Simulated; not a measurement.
# PaF3 (BiF3 type): from the first guess to the electronic structure

Task: find the zero-pressure cell of PaF3 (BiF3 type) and describe its electrons. This structure was made by substitution into a known type, so it needn't be the compound's stable form.

Program: an electronic-structure code. Level of theory: DFT PBEsol, scalar-relativistic, plane waves, PAW. These are calculated values, not measurements.

## 1. The structure to begin with

It takes space group Fm-3m (No. 225, cubic). Conventional cell: a = 5.797 Å, b = 5.797 Å, c = 5.797 Å, α = 90.00°, β = 90.00°, γ = 90.00°. Pa (site symmetry m-3m) has 8 F at 2.51 Å as nearest neighbours. F (site symmetry m-3m) is surrounded by 8 F at 2.51 Å. F (site symmetry -43m) has 4 Pa at 2.51 Å and 4 F at 2.51 Å as nearest neighbours.

Structure file:

```
Pa F
1.0
     0.00000    2.89861    2.89861
     2.89861    0.00000    2.89861
     2.89861    2.89861    0.00000
Pa F
1 3
Direct
  0.00000 0.00000 0.00000
  0.50000 0.50000 0.50000
  0.25000 0.25000 0.25000
  0.75000 0.75000 0.75000
```

The moments start at Pa 2.00 μB.

## 2. The first run

Contents of input.yaml:

```yaml
crystal:
  lattice:
    - [0.0, 2.8986079328, 2.8986079328]
    - [2.8986079328, 0.0, 2.8986079328]
    - [2.8986079328, 2.8986079328, 0.0]
  atoms:
    - { symbol: Pa, position: [0.0, 0.0, 0.0], spin: 2.0 }
    - { symbol: F, position: [0.5, 0.5, 0.5] }
    - { symbol: F, position: [0.25, 0.25, 0.25] }
    - { symbol: F, position: [0.75, 0.75, 0.75] }
basis:
  ecutwfc: 420
  ecutrho_ratio: 4
kpoints:
  mp_grid: { grid: [10, 10, 10] }
hamiltonian:
  xc: pbesol
scf:
  occupations: { method: gaussian, width: 0.05 }
output:
  forces: true
  stress: true
  eigenvalues: true
  populations: true
magnetization:
  spin_polarized: true
```

The log of the run:

```text
Warning: RAYON_NUM_THREADS=4 ignored (pool sized by the plan → 4); use --threads N
Pa: projections on atomic orbitals take those of the free atom [Xe 4f14 5d10] 5f2 6s2 6p6 6d1 7s2, of charge +0.00 (hamiltonian.pseudopotentials.projection_atoms); the dataset's partial waves leave at most 6.5e-5 of an orbital's norm unspanned inside its sphere
band count auto-derived: 27 (N_el = 34.0; filled up to band 17; 22 by the electrons, moments and atoms)
Engine: dft, x86_64-unknown-linux-gnu
Pseudopotentials: kind: paw
Pseudopotential: Pa, paw, valence charge 13, recommended cutoff 420 eV (normal), Pa.paw
Pseudopotential: F, paw, valence charge 7, recommended cutoff 420 eV (normal), F.paw
Functional definition: PBEsol
  exchange = pbesol_x
  correlation = pbesol_c
Crystal: 4 atoms, lattice volume = 48.708 Å³
Basis set: ecut = 420 eV, 941 PW (Γ), exchange–correlation on 60×60×60 points (8 copies of the dense FFT grid, shifted against one another)
Bands: 27, of which v1, the nominal top of the filled ones, is band 17 counted from 1 (16 counted from 0)
Symmetry: 48 space group operations
Space group: Fm-3m (ITA 225), of the structure as read, at distance tolerance 3.7e-5 Å
Magnetic group: BNS 225.116 (UNI 1618), of the structure as read, at distance tolerance 3.7e-5 Å
k-points: 47 of 1000
Non-local potential: Pa, projectors of the file, l = 0: 3, l = 1: 2, l = 2: 2, l = 3: 3
Non-local potential: F, projectors of the file, l = 0: 2, l = 1: 2, l = 2: 1
PAW form: soft (Blöchl's): semilocal exchange-correlation on the pseudo side does not see the compensation charge
PAW frozen core: Pa, regenerated for the run's functional, and the local potential with it (the file was generated under x = pbe(κ = 0.804, μ = 0.2195149727645171), c = pbe(β = 0.06672455060314922))
PAW frozen core: F, regenerated for the run's functional, and the local potential with it (the file was generated under x = pbe(κ = 0.804, μ = 0.2195149727645171), c = pbe(β = 0.06672455060314922))
PAW one-centre angular grid: Pa, 590 points (default); XC on 64 Gauss nodes
PAW one-centre angular grid: F, 110 points (default); XC on 64 Gauss nodes
Initial density: superposition of atomic densities (chi_scale 0.1, normalization cell, long waves kept (reshape's long-wave potential 0.00 eV rms))
Starting moments: Σ|m| = 2 μB on 1 of 4 sites
Initial wavefunctions: pseudopotential atomic-orbital guess
Functional: x = pbesol(κ = 0.804, μ = 0.12345679012345678), c = pbesol(β = 0.046)
SCF iter   1: F=—  HF=-15872.850276 eV  |F-HF|=—  |Δ(HF+E_count)|=         —  Δρ=8.58e-2 (↑8.58e-2 ↓6.76e-2)  dr2=1.13e1  dr2_m=1.12e-1  M=1.952 μB ∫|m|=2.107 μB  β_m=0.30  ethr=3.10e-3  ⟨swp⟩=6.0  Hψ=9845  notcnv=0
Mixer restart at iter 1: flushing history
preconditioner: auto → Kerker (q_TF=auto, 2.570 Å⁻¹)  [metal: Δε(μ)=0.004 eV  Ē_g=14.003 eV  σ=0.050 eV  W_gap=0.05  n_scr=14 (ndim 8)  ℏωp=30.1 eV  f_vac=0.000  D(μ)=7.25/eV (n_scr^D=112)]
spin=Collinear: Kerker preconditioning applied to the charge; magnetization (m = ρ↑ − ρ↓) channel mixes plain (no charge-response kernel on spin).
SCF iter   2: F=—  HF=-15872.000818 eV  |F-HF|=—  |Δ(HF+E_count)|=   8.49e-1  Δρ=4.84e-2 (↑4.84e-2 ↓2.63e-2)  dr2=3.94e0  dr2_m=9.55e-2  M=2.000 μB ∫|m|=2.122 μB  β_m=0.45  ethr=3.10e-3  ⟨swp⟩=2.3  Hψ=5363  notcnv=0  defer=275
SCF iter   3: F=—  HF=-15872.497290 eV  |F-HF|=—  |Δ(HF+E_count)|=   4.96e-1  Δρ=2.71e-2 (↑2.71e-2 ↓1.28e-2)  dr2=1.31e0  dr2_m=3.41e-2  M=2.000 μB ∫|m|=2.099 μB  β_m=0.73  ethr=3.10e-3  ⟨swp⟩=2.4  Hψ=5108  notcnv=0  defer=275
SCF iter   4: F=—  HF=-15872.270725 eV  |F-HF|=—  |Δ(HF+E_count)|=   2.27e-1  Δρ=1.43e-2 (↑1.43e-2 ↓8.35e-3)  dr2=9.39e-2  dr2_m=2.21e-2  M=2.000 μB ∫|m|=2.037 μB  β_m=0.76  ethr=3.10e-3  ⟨swp⟩=3.7  Hψ=6041  notcnv=0  defer=251
SCF iter   5: F=—  HF=-15872.488300 eV  |F-HF|=—  |Δ(HF+E_count)|=   2.18e-1  Δρ=4.95e-3 (↑4.95e-3 ↓3.82e-3)  dr2=2.51e-2  dr2_m=1.30e-3  M=2.000 μB ∫|m|=2.045 μB  β_m=0.82  ethr=2.76e-4  ⟨swp⟩=3.1  Hψ=5645  notcnv=0  defer=240
SCF iter   6: F=—  HF=-15872.509621 eV  |F-HF|=—  |Δ(HF+E_count)|=   2.13e-2  Δρ=1.78e-3 (↑1.78e-3 ↓1.16e-3)  dr2=3.97e-3  dr2_m=4.03e-4  M=2.000 μB ∫|m|=2.049 μB  β_m=0.83  ethr=7.39e-5  ⟨swp⟩=2.5  Hψ=5214  notcnv=0  defer=238
SCF iter   7: F=—  HF=-15872.510180 eV  |F-HF|=—  |Δ(HF+E_count)|=   5.60e-4  Δρ=3.42e-4 (↑3.00e-4 ↓3.42e-4)  dr2=2.27e-4  dr2_m=1.23e-5  M=2.000 μB ∫|m|=2.047 μB  β_m=0.91  ethr=1.17e-5  ⟨swp⟩=2.0  Hψ=4671  notcnv=0  defer=238
SCF iter   8: F=—  HF=-15872.510200 eV  |F-HF|=—  |Δ(HF+E_count)|=   2.02e-5  Δρ=1.10e-4 (↑1.10e-4 ↓8.11e-5)  dr2=2.13e-5  dr2_m=5.06e-7  M=2.000 μB ∫|m|=2.047 μB  β_m=0.96  ethr=6.67e-7  ⟨swp⟩=2.5  Hψ=3199  notcnv=0  defer=238
SCF iter   9: F=—  HF=-15872.510227 eV  |F-HF|=—  |Δ(HF+E_count)|=   2.66e-5  Δρ=1.79e-5 (↑1.70e-5 ↓1.79e-5)  dr2=6.15e-7  dr2_m=7.39e-9  M=2.000 μB ∫|m|=2.046 μB  β_m=0.98  ethr=6.26e-8  ⟨swp⟩=2.0  Hψ=3845  notcnv=0  defer=238
SCF iter  10: F=—  HF=-15872.510227 eV  |F-HF|=—  |Δ(HF+E_count)|=   2.82e-8  Δρ=3.46e-6 (↑3.46e-6 ↓2.47e-6)  dr2=1.29e-8  dr2_m=4.22e-10  M=2.000 μB ∫|m|=2.046 μB  β_m=0.99  ethr=1.81e-9  ⟨swp⟩=3.0  Hψ=4139  notcnv=0  defer=238
SCF iter  11: F=-15872.510227 eV  HF=-15872.510227 eV  |F-HF|=1.07e-10  |Δ(HF+E_count)|=   1.55e-8  Δρ=1.08e-6 (↑1.08e-6 ↓4.07e-7)  dr2=5.49e-10  dr2_m=1.04e-10  M=2.000 μB ∫|m|=2.046 μB  ethr=3.79e-11  ⟨swp⟩=7.9  Hψ=10740  notcnv=0
SCF 1 converged in 11 iterations: F = -15872.510227 eV  dr2 = 5.49e-10
SCF converged after 11 iterations
Magnetization: 2.0000 μB (18.0000 up, 16.0000 down)
Absolute magnetization: 2.0462 μB (∫|ρ↑−ρ↓|, with the PAW one-centre terms)
Spin contamination: 0.0015 ħ² per cell (⟨S²⟩ above its minimum at these occupations)
Per-site moments (μB) at R_I (Å): [(1.5901255001080288, 1.0354855934840577), (-0.007645723141955678, 1.0354855934840574), (0.015679571744497838, 1.0354855934840577), (0.015679571744497897, 1.0354855934840574)]
Free energy (F): -15872.510227 eV
Harris-Foulkes:  -15872.510227 eV  (|F-HF|=1.07e-10)
Internal energy: -15872.500682 eV  (E = F + TS)
E sigma→0 (E₀):  -15872.505455 eV
Entropy (-TS):   -0.009545 eV (-2.386 meV/atom)
Fermi energy:    16.132965 eV
--- Per-component energies (eV) ---
  E_band       = 28.141292
  E_kinetic    = 864.844937
  E_local      = -1720.011724  (includes V_loc(G=0)·N_el)
  E_nonlocal   = 439.858301
  E_hartree    = 619.273605
  E_xc         = -462.403446
  E_vxc        = -473.776683  (∫ρ·V_xc dr)
  E_paw        = -12878.316914  (= ΣΔE_a)
  E_vpaw       = -321.326756  (= ΣTr[D̂ρ^β])
  E_aug_tail   = 0.006108  (compensation charges beyond the density's cutoff)
  E_ewald      = -2736.036638
  E_core_change = 0.285090  (= ΣΔE_core)
  E_smearing   = -0.009545  (= −TS)
  E_closure    = 0.000000  (closes the sum)
  Σ components = -15872.510227   (vs F -15872.510227, Δ=0.00e0)
--- Forces (eV/Å), atoms counted from 1 ---
  atom   1  Pa    -0.00000000     0.00000000     0.00000000
  atom   2  F      0.00000000    -0.00000000    -0.00000000
  atom   3  F      0.00000000     0.00000000     0.00000000
  atom   4  F      0.00000000     0.00000000    -0.00000000
  max |Σ_I F_I| component: 1.62e-17 eV/Å
--- Stress (GPa, compression-positive) ---
       -2.726248       0.000000      -0.000000
        0.000000      -2.726248       0.000000
        0.000000      -0.000000      -2.726248
  P = ⅓ Tr σ = -2.7262 GPa (-27.262 kbar)
--- Band table (eV; the first three rows and the last of 94) ---
  k-point 0 ↑: bands = ["-27.1870", "-11.7428", "-11.1436", "-9.2420", "-3.8871", "-3.8871", "-3.8871", "5.5735", "5.5735", "5.5735", "6.9466", "6.9466", "6.9466", "9.5293", "9.5293", "9.5293", "16.2539", "16.2539", "16.2539", "16.5638", "16.5638", "16.8541", "16.8541", "16.8541", "16.8545", "17.0453", "20.1095"]
  k-point 1 ↑: bands = ["-27.1814", "-11.7610", "-11.1611", "-9.2613", "-3.9032", "-3.9032", "-3.8667", "5.6124", "5.6124", "5.6562", "6.9459", "6.9459", "7.1039", "9.3121", "9.5037", "9.5037", "16.1389", "16.1389", "16.2564", "16.6648", "16.6648", "16.8062", "16.8521", "17.0107", "17.0107", "17.3961", "19.9702"]
  k-point 2 ↑: bands = ["-27.1666", "-11.8001", "-11.2159", "-9.3148", "-3.9447", "-3.9447", "-3.7989", "5.6884", "5.6884", "5.9411", "6.9842", "6.9842", "7.2838", "8.9841", "9.4294", "9.4294", "16.0084", "16.0084", "16.2632", "16.6652", "16.6811", "16.6811", "16.8582", "17.5029", "17.5029", "18.2143", "19.7173"]
  k-point 46 ↓: bands = ["-26.0890", "-11.7036", "-11.5479", "-9.6163", "-3.4100", "-3.1774", "-2.8576", "5.4055", "7.0245", "7.1546", "7.1913", "7.3623", "7.4282", "9.0708", "9.2250", "9.4400", "16.8783", "16.9698", "17.0894", "17.2878", "17.3574", "17.5137", "17.7108", "18.0957", "18.6383", "19.4120", "19.6546"]
--- Löwdin populations: 4 sites ---
  site symbol       q [e]    m [muB]
     0     Pa     11.9382     2.0178
     1      F      7.4352    -0.0126
     2      F      7.2763    -0.0057
     3      F      7.2763    -0.0057
  spilling = 0.002180 (of n_electrons = 34.000000)
```

It took 15 s on 4 threads of an x86-64 CPU, shared host; peak memory 0.49 GiB.

In short: volume 12.177 Å³/atom, pressure -2.73 GPa, metallic, moments in the atoms' spheres Pa 1.59 μB.

## 3. Stepping to 11.956 Å³/atom

Edit input.yaml of step 2 so:

```diff
@@ -2,7 +2,7 @@
   lattice:
-    - [0.0, 2.8986079328, 2.8986079328]
-    - [2.8986079328, 0.0, 2.8986079328]
-    - [2.8986079328, 2.8986079328, 0.0]
+    - [0.0, 2.8809397394, 2.8809397394]
+    - [2.8809397394, 0.0, 2.8809397394]
+    - [2.8809397394, 2.8809397394, 0.0]
   atoms:
-    - { symbol: Pa, position: [0.0, 0.0, 0.0], spin: 2.0 }
+    - { symbol: Pa, position: [0.0, 0.0, 0.0], spin: 1.75 }
     - { symbol: F, position: [0.5, 0.5, 0.5] }
```

The log of the run:

```text
Warning: RAYON_NUM_THREADS=4 ignored (pool sized by the plan → 4); use --threads N
Pa: projections on atomic orbitals take those of the free atom [Xe 4f14 5d10] 5f2 6s2 6p6 6d1 7s2, of charge +0.00 (hamiltonian.pseudopotentials.projection_atoms); the dataset's partial waves leave at most 6.5e-5 of an orbital's norm unspanned inside its sphere
band count auto-derived: 27 (N_el = 34.0; filled up to band 17; 22 by the electrons, moments and atoms)
Engine: dft, x86_64-unknown-linux-gnu
Pseudopotentials: kind: paw
Pseudopotential: Pa, paw, valence charge 13, recommended cutoff 420 eV (normal), Pa.paw
Pseudopotential: F, paw, valence charge 7, recommended cutoff 420 eV (normal), F.paw
Functional definition: PBEsol
  exchange = pbesol_x
  correlation = pbesol_c
Crystal: 4 atoms, lattice volume = 47.823 Å³
Basis set: ecut = 420 eV, 941 PW (Γ), exchange–correlation on 60×60×60 points (8 copies of the dense FFT grid, shifted against one another)
Bands: 27, of which v1, the nominal top of the filled ones, is band 17 counted from 1 (16 counted from 0)
Symmetry: 48 space group operations
Space group: Fm-3m (ITA 225), of the structure as read, at distance tolerance 3.6e-5 Å
Magnetic group: BNS 225.116 (UNI 1618), of the structure as read, at distance tolerance 3.6e-5 Å
k-points: 47 of 1000
Non-local potential: Pa, projectors of the file, l = 0: 3, l = 1: 2, l = 2: 2, l = 3: 3
Non-local potential: F, projectors of the file, l = 0: 2, l = 1: 2, l = 2: 1
PAW form: soft (Blöchl's): semilocal exchange-correlation on the pseudo side does not see the compensation charge
PAW frozen core: Pa, regenerated for the run's functional, and the local potential with it (the file was generated under x = pbe(κ = 0.804, μ = 0.2195149727645171), c = pbe(β = 0.06672455060314922))
PAW frozen core: F, regenerated for the run's functional, and the local potential with it (the file was generated under x = pbe(κ = 0.804, μ = 0.2195149727645171), c = pbe(β = 0.06672455060314922))
PAW one-centre angular grid: Pa, 590 points (default); XC on 64 Gauss nodes
PAW one-centre angular grid: F, 110 points (default); XC on 64 Gauss nodes
Initial density: superposition of atomic densities (chi_scale 0.1, normalization cell, long waves kept (reshape's long-wave potential 0.00 eV rms))
Starting moments: Σ|m| = 1.75 μB on 1 of 4 sites
Initial wavefunctions: pseudopotential atomic-orbital guess
Functional: x = pbesol(κ = 0.804, μ = 0.12345679012345678), c = pbesol(β = 0.046)
SCF iter   1: F=—  HF=-15872.829763 eV  |F-HF|=—  |Δ(HF+E_count)|=         —  Δρ=8.51e-2 (↑8.51e-2 ↓6.83e-2)  dr2=1.11e1  dr2_m=1.02e-1  M=1.873 μB ∫|m|=1.986 μB  β_m=0.30  ethr=3.10e-3  ⟨swp⟩=6.0  Hψ=9847  notcnv=0
Mixer restart at iter 1: flushing history
preconditioner: auto → Kerker (q_TF=auto, 2.578 Å⁻¹)  [metal: Δε(μ)=0.003 eV  Ē_g=14.142 eV  σ=0.050 eV  W_gap=0.03  n_scr=14 (ndim 8)  ℏωp=30.4 eV  f_vac=0.000  D(μ)=7.26/eV (n_scr^D=112)]
spin=Collinear: Kerker preconditioning applied to the charge; magnetization (m = ρ↑ − ρ↓) channel mixes plain (no charge-response kernel on spin).
SCF iter   2: F=—  HF=-15871.996071 eV  |F-HF|=—  |Δ(HF+E_count)|=   8.34e-1  Δρ=4.92e-2 (↑4.92e-2 ↓2.65e-2)  dr2=3.96e0  dr2_m=9.97e-2  M=1.995 μB ∫|m|=2.082 μB  β_m=0.46  ethr=3.10e-3  ⟨swp⟩=2.3  Hψ=5353  notcnv=0  defer=279
SCF iter   3: F=—  HF=-15872.517674 eV  |F-HF|=—  |Δ(HF+E_count)|=   5.22e-1  Δρ=2.69e-2 (↑2.69e-2 ↓1.29e-2)  dr2=1.29e0  dr2_m=3.16e-2  M=2.000 μB ∫|m|=2.082 μB  β_m=0.73  ethr=3.10e-3  ⟨swp⟩=2.3  Hψ=5096  notcnv=0  defer=282
SCF iter   4: F=—  HF=-15872.316826 eV  |F-HF|=—  |Δ(HF+E_count)|=   2.01e-1  Δρ=1.28e-2 (↑1.28e-2 ↓7.85e-3)  dr2=7.59e-2  dr2_m=1.74e-2  M=2.000 μB ∫|m|=2.039 μB  β_m=0.78  ethr=3.10e-3  ⟨swp⟩=3.6  Hψ=5937  notcnv=0  defer=252
SCF iter   5: F=—  HF=-15872.502835 eV  |F-HF|=—  |Δ(HF+E_count)|=   1.86e-1  Δρ=5.00e-3 (↑5.00e-3 ↓4.18e-3)  dr2=2.76e-2  dr2_m=9.14e-4  M=2.000 μB ∫|m|=2.044 μB  β_m=0.81  ethr=2.23e-4  ⟨swp⟩=2.5  Hψ=5443  notcnv=0  defer=230
SCF iter   6: F=—  HF=-15872.518136 eV  |F-HF|=—  |Δ(HF+E_count)|=   1.53e-2  Δρ=1.36e-3 (↑1.36e-3 ↓1.23e-3)  dr2=3.05e-3  dr2_m=2.42e-4  M=2.000 μB ∫|m|=2.047 μB  β_m=0.83  ethr=8.11e-5  ⟨swp⟩=2.5  Hψ=5092  notcnv=0  defer=230
SCF iter   7: F=—  HF=-15872.518122 eV  |F-HF|=—  |Δ(HF+E_count)|=   1.36e-5  Δρ=3.28e-4 (↑2.74e-4 ↓3.28e-4)  dr2=1.86e-4  dr2_m=6.66e-6  M=2.000 μB ∫|m|=2.045 μB  β_m=0.92  ethr=8.97e-6  ⟨swp⟩=2.0  Hψ=4615  notcnv=0  defer=230
SCF iter   8: F=—  HF=-15872.518120 eV  |F-HF|=—  |Δ(HF+E_count)|=   2.40e-6  Δρ=9.32e-5 (↑9.32e-5 ↓7.53e-5)  dr2=1.55e-5  dr2_m=2.57e-7  M=2.000 μB ∫|m|=2.045 μB  β_m=0.96  ethr=5.48e-7  ⟨swp⟩=2.1  Hψ=3041  notcnv=0  defer=230
SCF iter   9: F=—  HF=-15872.518146 eV  |F-HF|=—  |Δ(HF+E_count)|=   2.63e-5  Δρ=1.65e-5 (↑1.64e-5 ↓1.65e-5)  dr2=4.74e-7  dr2_m=1.49e-8  M=2.000 μB ∫|m|=2.045 μB  β_m=0.98  ethr=4.55e-8  ⟨swp⟩=2.0  Hψ=3782  notcnv=0  defer=230
SCF iter  10: F=—  HF=-15872.518146 eV  |F-HF|=—  |Δ(HF+E_count)|=   1.27e-8  Δρ=3.40e-6 (↑3.40e-6 ↓2.41e-6)  dr2=1.00e-8  dr2_m=5.74e-10  M=2.000 μB ∫|m|=2.045 μB  β_m=0.99  ethr=1.39e-9  ⟨swp⟩=3.0  Hψ=4107  notcnv=0  defer=230
SCF iter  11: F=-15872.518146 eV  HF=-15872.518146 eV  |F-HF|=7.82e-11  |Δ(HF+E_count)|=   9.99e-9  Δρ=1.05e-6 (↑1.05e-6 ↓5.33e-7)  dr2=6.11e-10  dr2_m=8.81e-11  M=2.000 μB ∫|m|=2.045 μB  ethr=2.95e-11  ⟨swp⟩=7.7  Hψ=10629  notcnv=0
SCF 1 converged in 11 iterations: F = -15872.518146 eV  dr2 = 6.11e-10
SCF converged after 11 iterations
Magnetization: 2.0000 μB (18.0000 up, 16.0000 down)
Absolute magnetization: 2.0450 μB (∫|ρ↑−ρ↓|, with the PAW one-centre terms)
Spin contamination: 0.0015 ħ² per cell (⟨S²⟩ above its minimum at these occupations)
Per-site moments (μB) at R_I (Å): [(1.5783291426633816, 1.0291738879506647), (-0.007346377389005207, 1.0291738879506647), (0.01671039878355076, 1.029173887950665), (0.016710398783550778, 1.0291738879506647)]
Free energy (F): -15872.518146 eV
Harris-Foulkes:  -15872.518146 eV  (|F-HF|=7.82e-11)
Internal energy: -15872.508681 eV  (E = F + TS)
E sigma→0 (E₀):  -15872.513413 eV
Entropy (-TS):   -0.009465 eV (-2.366 meV/atom)
Fermi energy:    16.513989 eV
--- Per-component energies (eV) ---
  E_band       = 37.505732
  E_kinetic    = 866.180160
  E_local      = -1696.773918  (includes V_loc(G=0)·N_el)
  E_nonlocal   = 439.814564
  E_hartree    = 612.016134
  E_xc         = -462.879699
  E_vxc        = -474.410990  (∫ρ·V_xc dr)
  E_paw        = -12878.340968  (= ΣΔE_a)
  E_vpaw       = -321.342779  (= ΣTr[D̂ρ^β])
  E_aug_tail   = 0.006127  (compensation charges beyond the density's cutoff)
  E_ewald      = -2752.816172
  E_core_change = 0.285090  (= ΣΔE_core)
  E_smearing   = -0.009465  (= −TS)
  E_closure    = -0.000000  (closes the sum)
  Σ components = -15872.518146   (vs F -15872.518146, Δ=0.00e0)
--- Forces (eV/Å), atoms counted from 1 ---
  atom   1  Pa    -0.00000000     0.00000000     0.00000000
  atom   2  F      0.00000000    -0.00000000    -0.00000000
  atom   3  F      0.00000000    -0.00000000     0.00000000
  atom   4  F     -0.00000000     0.00000000    -0.00000000
  max |Σ_I F_I| component: 6.94e-18 eV/Å
--- Stress (GPa, compression-positive) ---
       -0.177429       0.000000       0.000000
       -0.000000      -0.177429       0.000000
       -0.000000       0.000000      -0.177429
  P = ⅓ Tr σ = -0.1774 GPa (-1.774 kbar)
--- Band table (eV; the first three rows and the last of 94) ---
  k-point 0 ↑: bands = ["-26.8220", "-11.5277", "-10.9074", "-8.9879", "-3.5264", "-3.5264", "-3.5264", "5.7682", "5.7682", "5.7682", "7.1649", "7.1649", "7.1649", "9.8146", "9.8146", "9.8146", "16.6404", "16.6404", "16.6404", "16.8986", "16.8986", "17.2493", "17.2508", "17.2508", "17.2508", "17.5309", "20.5715"]
  k-point 1 ↑: bands = ["-26.8158", "-11.5477", "-10.9257", "-9.0085", "-3.5438", "-3.5438", "-3.5056", "5.8086", "5.8086", "5.8558", "7.1655", "7.1655", "7.3324", "9.5892", "9.7876", "9.7876", "16.5122", "16.5122", "16.6431", "17.0331", "17.0331", "17.2011", "17.2466", "17.3917", "17.3917", "17.8855", "20.4295"]
  k-point 2 ↑: bands = ["-26.7993", "-11.5913", "-10.9833", "-9.0654", "-3.5887", "-3.5887", "-3.4350", "5.8860", "5.8860", "6.1551", "7.2100", "7.2100", "7.5336", "9.2401", "9.7090", "9.7090", "16.3782", "16.3782", "16.6502", "17.0547", "17.0659", "17.0659", "17.2524", "17.8828", "17.8828", "18.7085", "20.1749"]
  k-point 46 ↓: bands = ["-25.7176", "-11.4951", "-11.3314", "-9.3881", "-3.0781", "-2.8320", "-2.4889", "5.6074", "7.2919", "7.4122", "7.4761", "7.6060", "7.6714", "9.3273", "9.4833", "9.7061", "17.2496", "17.3247", "17.4571", "17.6740", "17.7401", "17.8918", "18.1087", "18.4981", "19.0568", "19.8300", "20.0948"]
--- Löwdin populations: 4 sites ---
  site symbol       q [e]    m [muB]
     0     Pa     11.9631     2.0169
     1      F      7.4287    -0.0125
     2      F      7.2670    -0.0055
     3      F      7.2670    -0.0055
  spilling = 0.002184 (of n_electrons = 34.000000)
```

Run time: 15 s. Hardware: 4 threads of an x86-64 CPU, shared host; peak memory 0.49 GiB.

In short: volume 11.956 Å³/atom, pressure -0.18 GPa, a metal on this mesh, moments in the atoms' spheres Pa 1.58 μB.

(Part 1 of 3 ends here.)
